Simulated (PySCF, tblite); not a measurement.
# C6H12OP2: infrared bands, NMR shifts and electronic excitations in gas and solvents

Aim: compute the infrared bands, NMR shifts and electronic excitations of C6H12OP2 (`CCP(C)C#CPCO`), and see what a dielectric continuum does where one was used.

The runs use tblite 0.8.0 and PySCF 2.14.0, with density-fitted response routines of our own; the level of theory stands in each step. All values are computed, except where a source is named. Atoms count from 0, in the outputs and in this text.

## 1. The starting structure

21 atoms, charge 0, multiplicity 1; geometry from: force field or distance geometry start.

Bonds of the start (Å): C0–C1 1.51, C1–P2 1.86, P2–C3 1.82, P2–C4 1.83, C4–C5 1.19, C5–P6 1.84, P6–C7 1.84, C7–O8 1.43, C0–H9 1.11, C0–H10 1.10, C0–H11 1.09, C1–H12 1.10, C1–H13 1.10, C3–H14 1.09, C3–H15 1.11, C3–H16 1.09, P6–H17 1.42, C7–H18 1.10, C7–H19 1.09, O8–H20 0.97.

## 2. Geometry optimisation with GFN2-xTB

Job settings and geometry (Å):

```
{"job": {"kind": "relax", "xc": "GFN2-xTB", "basis": "xTB"}, "charge": 0, "multiplicity": 1}
C     -2.691200     1.100500    -0.077100
C     -2.478200    -0.303500     0.430900
P     -1.152300    -1.203900    -0.504000
C     -1.121700    -2.761900     0.438400
C      0.331400    -0.397700     0.189400
C      1.307000     0.134900     0.623000
P      2.814900     0.958200     1.273000
C      3.345800     1.885600    -0.225300
O      3.560400     1.114800    -1.410500
H     -3.509000     1.583500     0.493200
H     -2.990200     1.100600    -1.135000
H     -1.806500     1.719800     0.031100
H     -3.413800    -0.870000     0.360700
H     -2.215100    -0.273800     1.503200
H     -0.283800    -3.382400     0.125900
H     -1.023400    -2.590100     1.534200
H     -2.040700    -3.333300     0.284400
H      3.728700    -0.119800     1.140500
H      2.600900     2.659100    -0.454600
H      4.286000     2.393800     0.000700
H      2.741800     0.602500    -1.539900
```

Launch:

```bash
OMP_NUM_THREADS=1 python probes_run.py task.json out
```

The driver reads the jobs from task.json and runs them one after another.

The program printed:

```text
step      E/eV     max force
  0    -761.06799    3.154
  1    -761.05257    5.050
  2    -761.21702    0.683
  3    -761.23685    0.515
  4    -761.26516    0.790
  5    -761.29032    0.493
  6    -761.30337    0.321
  7    -761.31057    0.179
  8    -761.31308    0.120
  9    -761.31438    0.094
 10    -761.31603    0.120
 11    -761.31781    0.124
 12    -761.31905    0.090
 13    -761.31969    0.048
 14    -761.32021    0.051
 15    -761.32092    0.081
 16    -761.32179    0.088
 17    -761.32264    0.070
 18    -761.32335    0.058
 19    -761.32404    0.064
 20    -761.32478    0.088
 21    -761.32541    0.070
 22    -761.32581    0.043
 23    -761.32607    0.038
 24    -761.32634    0.043
 25    -761.32667    0.061
 26    -761.32700    0.058
 27    -761.32730    0.046
 28    -761.32765    0.056
 29    -761.32811    0.057
 30    -761.32864    0.069
 31    -761.32909    0.053
 32    -761.32940    0.039
 33    -761.32967    0.038
 34    -761.32996    0.045
 35    -761.33027    0.049
 36    -761.33052    0.034
 37    -761.33073    0.035
 38    -761.33094    0.041
 39    -761.33117    0.035
 40    -761.33138    0.030
 41    -761.33154    0.024
 42    -761.33166    0.028
 43    -761.33176    0.027
 44    -761.33185    0.019
 45    -761.33192    0.021
 46    -761.33198    0.023
 47    -761.33205    0.026
 48    -761.33213    0.023
 49    -761.33222    0.024
 50    -761.33229    0.020
 51    -761.33236    0.019
 52    -761.33243    0.021
 53    -761.33252    0.032
 54    -761.33267    0.043
 55    -761.33286    0.041
 56    -761.33305    0.029
 57    -761.33320    0.033
 58    -761.33335    0.039
 59    -761.33354    0.046
 60    -761.33376    0.044
 61    -761.33394    0.032
 62    -761.33408    0.028
 63    -761.33420    0.032
 64    -761.33432    0.031
 65    -761.33441    0.022
 66    -761.33447    0.014
 67    -761.33451    0.015
 68    -761.33454    0.020
 69    -761.33459    0.023
 70    -761.33464    0.022
 71    -761.33469    0.017
 72    -761.33476    0.021
 73    -761.33484    0.028
 74    -761.33497    0.030
 75    -761.33511    0.031
 76    -761.33523    0.022
 77    -761.33532    0.022
 78    -761.33541    0.022
 79    -761.33550    0.023
 80    -761.33558    0.016
 81    -761.33562    0.015
 82    -761.33565    0.015
 83    -761.33568    0.016
 84    -761.33572    0.018
 85    -761.33576    0.012
 86    -761.33579    0.010
```

The steps of the relaxation: (not every step is listed) (the energy doesn't fall at every step)

| step | energy from step 0 (eV) | largest force (eV/Å) |
| --- | --- | --- |
| 0 | 0.0000 | 3.1540 |
| 1 | 0.0154 | 5.0501 |
| 2 | -0.1490 | 0.6832 |
| 3 | -0.1689 | 0.5150 |
| 4 | -0.1972 | 0.7902 |
| 5 | -0.2223 | 0.4925 |
| 6 | -0.2354 | 0.3209 |
| 7 | -0.2426 | 0.1792 |
| 8 | -0.2451 | 0.1197 |
| 15 | -0.2529 | 0.0807 |
| 22 | -0.2578 | 0.0427 |
| 29 | -0.2601 | 0.0565 |
| 36 | -0.2625 | 0.0342 |
| 43 | -0.2638 | 0.0271 |
| 50 | -0.2643 | 0.0197 |
| 57 | -0.2652 | 0.0329 |
| 64 | -0.2663 | 0.0315 |
| 71 | -0.2667 | 0.0168 |
| 78 | -0.2674 | 0.0219 |
| 81 | -0.2676 | 0.0154 |
| 82 | -0.2677 | 0.0153 |
| 83 | -0.2677 | 0.0157 |
| 84 | -0.2677 | 0.0177 |
| 85 | -0.2678 | 0.0124 |
| 86 | -0.2678 | 0.0100 |

Close pairs (by a distance rule), those that changed most:

| bond | before (Å) | after (Å) | change (Å) |
| --- | --- | --- | --- |
| C5–P6 | 1.837 | 1.765 | -0.072 |
| P2–C4 | 1.825 | 1.768 | -0.057 |
| P6–C7 | 1.840 | 1.881 | +0.041 |
| P2–C3 | 1.821 | 1.857 | +0.036 |
| C7–O8 | 1.430 | 1.398 | -0.032 |
| C3–H15 | 1.114 | 1.089 | -0.024 |
| C4–C5 | 1.193 | 1.212 | +0.019 |
| C0–H9 | 1.108 | 1.089 | -0.019 |

The final coordinates are the input of the step that follows.

## 3. Vibrational analysis with GFN2-xTB

Job settings and geometry (Å):

```
{"job": {"kind": "ir", "xc": "GFN2-xTB", "basis": "xTB"}, "charge": 0, "multiplicity": 1}
C     -2.569239     1.148496    -0.028122
C     -2.424919    -0.303483     0.405804
P     -1.078401    -1.175970    -0.554615
C     -1.040736    -2.748459     0.432287
C      0.294114    -0.389185     0.235760
C      1.298613     0.155677     0.640609
P      2.664750     1.033177     1.333014
C      3.203006     1.845922    -0.275703
O      3.376056     0.939708    -1.326666
H     -3.351933     1.642623     0.545094
H     -2.823663     1.211063    -1.084554
H     -1.635228     1.685227     0.131316
H     -3.356833    -0.846417     0.220031
H     -2.200849    -0.360628     1.474932
H     -0.167326    -3.328632     0.139939
H     -0.997633    -2.545095     1.501482
H     -1.934789    -3.327538     0.204704
H      3.547649    -0.048875     1.199730
H      2.473968     2.631633    -0.528886
H      4.173432     2.321343    -0.106037
H      2.541040     0.476353    -1.477673
```

The program printed:

```text
mode    cm-1     km/mol
  1       0.5      0.17
  2      46.2      0.03
  3      51.9      0.15
  4      89.3      0.24
  5      97.3      3.23
  6     127.1      0.51
  7     162.7      0.31
  8     187.6      1.67
  9     207.6      0.35
 10     227.6      0.44
 11     266.1      2.40
 12     297.9      1.05
 13     320.5      0.94
 14     356.3      1.82
 15     374.2     64.76
 16     396.5    104.14
 17     472.8      2.94
 18     661.0      6.88
 19     669.9     17.88
 20     723.8     32.72
 21     742.8      7.69
 22     766.5     11.18
 23     848.2     37.36
 24     853.1      3.08
 25     879.9     27.44
 26     891.2     31.43
 27     908.8     45.11
 28     998.1      5.61
 29    1019.1      0.81
 30    1070.3    105.97
 31    1077.7      2.41
 32    1121.3     22.84
 33    1227.3      1.74
 34    1255.6     12.48
 35    1262.2     15.26
 36    1314.2    111.75
 37    1319.0      0.20
 38    1412.1      2.73
 39    1437.9      1.67
 40    1440.0      2.10
 41    1447.5      0.65
 42    1454.8      3.64
 43    1496.7      2.66
 44    1500.9      1.59
 45    2205.1      5.04
 46    2241.0    135.40
 47    2849.4     32.02
 48    2935.8     20.42
 49    2945.3     22.12
 50    2961.5     12.04
 51    2994.7      7.15
 52    3006.8     18.08
 53    3016.6     16.31
 54    3017.7     36.88
 55    3021.6     30.15
 56    3029.7     17.76
 57    3485.1     25.92
```

The strongest bands and the atoms that carry them (share of the mass-weighted mode):

| cm⁻¹ | km/mol | atoms |
| --- | --- | --- |
| 374 | 64.8 | O8 23 %, P6 15 %, H20 14 %, C5 14 % |
| 396 | 104.1 | H20 70 % |
| 848 | 37.4 | H17 71 %, P6 12 %, C5 10 % |
| 909 | 45.1 | H17 36 %, C7 19 %, H18 15 %, H19 12 % |
| 1070 | 106.0 | C7 45 %, O8 42 % |
| 1314 | 111.8 | H20 46 %, H19 30 % |
| 2241 | 135.4 | H17 95 % |
| 3018 | 36.9 | H14 62 %, H9 21 % |

## 4. Geometry optimisation at PBE0-D3(BJ)/def2-SVP

Job settings and geometry (Å):

```
{"job": {"xc": "PBE0", "basis": "def2-SVP", "d3": "d3bj", "grid": 1, "shake": 0.01, "kind": "geom"}, "charge": 0, "multiplicity": 1}
C     -2.548830     1.122940    -0.023940
C     -2.430600    -0.308010     0.403650
P     -1.098600    -1.178290    -0.563270
C     -1.007510    -2.746200     0.428760
C      0.291300    -0.395870     0.225210
C      1.294700     0.160500     0.638220
P      2.674330     1.031180     1.333260
C      3.218460     1.851370    -0.280760
O      3.374230     0.945110    -1.307320
H     -3.354630     1.640190     0.555120
H     -2.832530     1.208150    -1.075730
H     -1.629420     1.686140     0.138020
H     -3.385110    -0.836200     0.210430
H     -2.217540    -0.357860     1.481940
H     -0.171770    -3.339400     0.140200
H     -0.998160    -2.531040     1.508960
H     -1.932850    -3.316420     0.202650
H      3.538390    -0.043030     1.205560
H      2.471820     2.623800    -0.526590
H      4.148490     2.328240    -0.101120
H      2.524650     0.476970    -1.487310
```

The program printed:

```text
step   0  E = -992.66586953  max force = 0.032774
step   1  E = -992.67229089  max force = 0.006339
step   2  E = -992.67281326  max force = 0.001723
step   3  E = -992.67299625  max force = 0.001454
step   4  E = -992.67309841  max force = 0.001119
step   5  E = -992.67316591  max force = 0.000497
step   6  E = -992.67323870  max force = 0.000505
step   7  E = -992.67329552  max force = 0.000474
step   8  E = -992.67334483  max force = 0.000468
step   9  E = -992.67339415  max force = 0.000742
step  10  E = -992.67342061  max force = 0.000424
step  11  E = -992.67351943  max force = 0.000880
step  12  E = -992.67354002  max force = 0.000576
step  13  E = -992.67359203  max force = 0.000539
step  14  E = -992.67359822  max force = 0.000460
step  15  E = -992.67362378  max force = 0.000294
step  16  E = -992.67362389  max force = 0.000353
optimisation converged
```

Run time: 6 min. Hardware: 1 thread of Arm Neoverse V2, shared host; peak memory 0.88 GiB.

Step by step:

| step | energy from step 0 (eV) | largest force component (eV/Å) |
| --- | --- | --- |
| 0 | 0.0000 | 1.6853 |
| 1 | -0.1747 | 0.3260 |
| 2 | -0.1889 | 0.0886 |
| 3 | -0.1939 | 0.0748 |
| 4 | -0.1967 | 0.0575 |
| 5 | -0.1985 | 0.0256 |
| 6 | -0.2005 | 0.0260 |
| 7 | -0.2021 | 0.0244 |
| 8 | -0.2034 | 0.0241 |
| 9 | -0.2048 | 0.0382 |
| 10 | -0.2055 | 0.0218 |
| 11 | -0.2082 | 0.0453 |
| 12 | -0.2087 | 0.0296 |
| 13 | -0.2101 | 0.0277 |
| 14 | -0.2103 | 0.0237 |
| 15 | -0.2110 | 0.0151 |
| 16 | -0.2110 | 0.0182 |

Close pairs (by a distance rule), those that changed most:

| bond | before (Å) | after (Å) | change (Å) |
| --- | --- | --- | --- |
| P6–H17 | 1.384 | 1.429 | +0.044 |
| C7–H19 | 1.060 | 1.103 | +0.042 |
| C3–H14 | 1.065 | 1.099 | +0.035 |
| C0–C1 | 1.498 | 1.520 | +0.022 |
| O8–H20 | 0.987 | 0.967 | -0.020 |
| C0–H9 | 1.119 | 1.101 | -0.018 |
| P6–C7 | 1.890 | 1.878 | -0.013 |
| C0–H11 | 1.090 | 1.101 | +0.011 |

The next job starts from the end point, and lists it.

| at the end point | value |
| --- | --- |
| point group (found at 0.08 Å tolerance) | C1 |
| rotational constants (GHz, main isotopes) | 1.826, 0.495, 0.442 |
| dipole moment (D) | 1.96 |

## 5. NMR shieldings: PBE0/pcSseg-1

Job settings and geometry (Å):

```
{"job": {"kind": "nmr", "xc": "PBE0", "basis": "pcSseg-1"}, "charge": 0, "multiplicity": 1}
C     -2.820589     1.069536     0.246459
C     -2.514330    -0.389256     0.543193
P     -1.127972    -1.055112    -0.505117
C     -0.862700    -2.705234     0.286937
C      0.234309    -0.157251     0.180260
C      1.191285     0.509066     0.560384
P      2.504237     1.568790     1.090333
C      3.370563     1.724030    -0.568228
O      3.564931     0.539463    -1.262093
H     -3.667224     1.425473     0.853003
H     -3.077405     1.219657    -0.813633
H     -1.954047     1.709336     0.474790
H     -3.385923    -1.026114     0.312863
H     -2.273722    -0.538444     1.608685
H      0.050121    -3.159759    -0.124091
H     -0.772912    -2.638547     1.381207
H     -1.713542    -3.353644     0.028344
H      3.336369     0.538221     1.625774
H      2.783661     2.474217    -1.137280
H      4.356252     2.175131    -0.366311
H      2.709045     0.092591    -1.315369
```

Method: GIAO PBE0/pcSseg-1 NMR shielding, non-relativistic, gas phase.

The program printed:

```text
coarse grid: 18296 points
cycle   1  E = -992.8592424843  dE =  8.669e-01  |g| = 7.081e-01  |ddm| = 4.365e+00
cycle   2  E = -992.7783912963  dE =  8.085e-02  |g| = 9.580e-01  |ddm| = 1.435e+00
cycle   3  E = -992.9601976861  dE = -1.818e-01  |g| = 1.163e-01  |ddm| = 9.192e-01
cycle   4  E = -992.9618054349  dE = -1.608e-03  |g| = 7.766e-02  |ddm| = 1.420e-01
cycle   5  E = -992.9631731436  dE = -1.368e-03  |g| = 2.575e-02  |ddm| = 7.591e-02
cycle   6  E = -992.9633276509  dE = -1.545e-04  |g| = 5.357e-03  |ddm| = 2.340e-02
cycle   7  E = -992.9633347601  dE = -7.109e-06  |g| = 9.331e-04  |ddm| = 6.634e-03
final grid: 166776 points
cycle   8  E = -993.0302763082  dE = -3.462e-05  |g| = 1.118e-02  |ddm| = 3.956e-02
cycle   9  E = -993.0302586812  dE =  1.763e-05  |g| = 1.447e-02  |ddm| = 1.950e-02
cycle  10  E = -993.0303043205  dE = -4.564e-05  |g| = 1.365e-03  |ddm| = 1.152e-02
cycle  11  E = -993.0303046958  dE = -3.753e-07  |g| = 4.592e-04  |ddm| = 1.325e-03
cycle  12  E = -993.0303047373  dE = -4.156e-08  |g| = 2.313e-04  |ddm| = 5.319e-04
cycle  13  E = -993.0303047499  dE = -1.256e-08  |g| = 2.982e-05  |ddm| = 2.050e-04
cycle  14  E = -993.0303047501  dE = -2.192e-10  |g| = 8.370e-06  |ddm| = 4.914e-05
converged SCF energy = -993.0303047501

GIAO shielding tensors (ppm)
atom      isotropic    diamagn.    paramagn.     s11        s22        s33       span
  0 C      172.526     247.292     -74.765    163.197    168.507    185.875     22.678
  1 C      156.337     253.978     -97.640    141.965    156.701    170.346     28.381
  2 P      385.854     969.173    -583.318    360.502    363.420    433.640     73.138
  3 C      169.496     253.340     -83.844    156.361    167.181    184.947     28.586
  4 C       64.054     275.128    -211.073    -46.799    -13.923    252.884    299.683
  5 C       77.788     279.859    -202.072    -18.516     10.171    241.708    260.224
  6 P      406.055     968.043    -561.989    336.944    390.614    490.606    153.661
  7 C      123.469     250.060    -126.591     97.299    114.622    158.488     61.189
  8 O      293.888     393.910    -100.022    266.396    286.906    328.363     61.966
  9 H       29.922      27.132       2.790     25.076     26.870     37.820     12.744
 10 H       30.257      29.371       0.886     26.206     27.989     36.576     10.370
 11 H       29.916      31.448      -1.532     24.511     30.272     34.966     10.456
 12 H       30.087      30.799      -0.712     24.827     29.132     36.302     11.475
 13 H       29.594      32.653      -3.059     25.625     29.109     34.049      8.424
 14 H       29.937      30.593      -0.656     25.486     27.663     36.663     11.177
 15 H       29.782      31.393      -1.611     25.777     28.216     35.353      9.577
 16 H       30.382      29.338       1.044     25.914     27.339     37.893     11.979
 17 H       26.692      29.222      -2.530     22.266     25.709     32.101      9.835
 18 H       27.286      30.384      -3.098     22.325     26.518     33.015     10.690
 19 H       27.562      27.082       0.480     23.013     26.807     32.868      9.855
 20 H       29.624      35.590      -5.966     19.033     28.488     41.351     22.318
```

Wall time 54 s (1 thread of Arm Neoverse V2, shared host); peak memory 1.1 GiB.

Shifts follow as δ = σ(reference) − σ, with reference shieldings (ppm) from runs at the same level and on the same kind of geometry: 1H TMS 31.27, 13C TMS 184.4, 17O H2O 334.6, 31P H3PO4 310.1. The references are single molecules in the gas phase, so shifts against H2O, NH3, PH3, H3PO4 or CFCl3 are not on the usual liquid scales and can be off by tens of ppm. Atoms listed in one row are averaged.

| atoms | environment | σ (ppm) | δ (ppm) | δ scaled to CDCl3 |
| --- | --- | --- | --- | --- |
| C4 | alkyne carbon | 64.1 | 120.4 | 116.4 |
| C5 | alkyne carbon | 77.8 | 106.6 | 103.0 |
| C7 | sp3 CH2 bonded to O and P | 123.5 | 60.9 | 58.7 |
| C1 | sp3 CH2 bonded to P | 156.3 | 28.1 | 26.8 |
| C3 | methyl carbon bonded to P | 169.5 | 14.9 | 14.0 |
| C0 | methyl carbon | 172.5 | 11.9 | 11.0 |
| H17 | hydrogen on a phosphorus bonded to 2 C | 26.69 | 4.58 | – |
| H18, H19 | hydrogen on an sp3 CH2 bonded to O and P | 27.42 | 3.84 | 3.86 |
| H20 | hydrogen on an alcohol oxygen | 29.62 | 1.64 | – |
| H12, H13 | hydrogen on an sp3 CH2 bonded to P | 29.84 | 1.43 | 1.57 |
| H9, H10, H11 | hydrogen on a methyl carbon | 30.03 | 1.24 | 1.39 |
| H14, H15, H16 | hydrogen on a methyl carbon bonded to P | 30.03 | 1.23 | 1.38 |
| P2 | phosphorus bonded to 3 C | 385.9 | -75.7 | – |
| P6 | phosphorus bonded to 2 C, H | 406.1 | -95.9 | – |
| O8 | alcohol oxygen | 293.9 | 40.7 | – |

The scaled column applies a straight-line fit of computed shieldings to shifts measured in CDCl3 (root-mean-square error 0.21 ppm for H, 2.0 ppm for C).

The run also stored atomic charges by several schemes (e):

| atoms | Mulliken | IAO | Hirshfeld | ESP fit |
| --- | --- | --- | --- | --- |
| C0 | -0.28 | -0.41 | -0.12 | -0.51 |
| C1 | -0.45 | -0.42 | -0.10 | 0.06 |
| P2 | 0.40 | 0.56 | 0.18 | -0.15 |
| C3 | -0.47 | -0.60 | -0.16 | -0.50 |
| C4 | -0.26 | -0.29 | -0.11 | 0.05 |
| C5 | -0.44 | -0.30 | -0.12 | -0.10 |
| P6 | 0.33 | 0.38 | 0.13 | -0.22 |
| C7 | -0.16 | -0.21 | -0.04 | 0.12 |
| O8 | -0.43 | -0.53 | -0.23 | -0.61 |

Mayer bond orders: C0–C1 1.05, C1–P2 0.97, P2–C3 1.00, P2–C4 0.88, C4–C5 2.82, C5–P6 0.92, P6–C7 0.97, C7–O8 0.97.

Orbitals, density, ELF and potential are computed afterwards from the orbital file.

Frontier orbitals at PBE0/pcSseg-1, with the share of their density that lies nearest to each atom:

| orbital | energy (eV) | lies on |
| --- | --- | --- |
| HOMO | -6.61 | P2 36 %; C5 13 %; P6 12 % |
| LUMO | -0.50 | C4, C5 about 23 % each; P2, P6 about 11 % each; H17 10 % |

ELF in a plane through or near 7 of the atoms.

Ten even steps from ' ' (0.00) to '@' (1.00):
```
                                                        
                                                        
                                                        
                                      ....              
                            ..**==..==##%%::            
                            ==@@@@++##@@@@==            
            ..--            ..@@@@--..##**..            
      ..**--==**::    ..--..  ::++++++++                
      %%@@@@++**++..::++****--  ..####**##**..          
    ..@@@@@@::::**..++##%%**##==++##..##@@@@**          
      ..--..--==..  ==##%%--++%%--%%++**@@@@--          
            ++**..  ..**####%%++--++..  ....            
          ..****..    --==--..==%%##--..                
            ::..              ++::::%%@@##              
                            ##@@##==@@@@@@..            
                          --@@@@@@==##@@##              
                            **@@**......                
                                                        
                                                        
                                                        
```
The map spans 14.9 Å across and 11.2 Å up, centred on the molecule. Atoms in the plane (x, y in Å): C0 (2.3, 2.0), C1 (2.5, 0.5), C3 (1.7, -2.3), C4 (-0.2, -0.2), C7 (-3.8, 0.5), H12 (3.5, 0.2), H19 (-4.9, 0.6).

On the surface of density 0.002 e/bohr³ the electrostatic potential runs from -1.46 V near O8 to 1.21 V near H20.

[end of part 1 of 2]
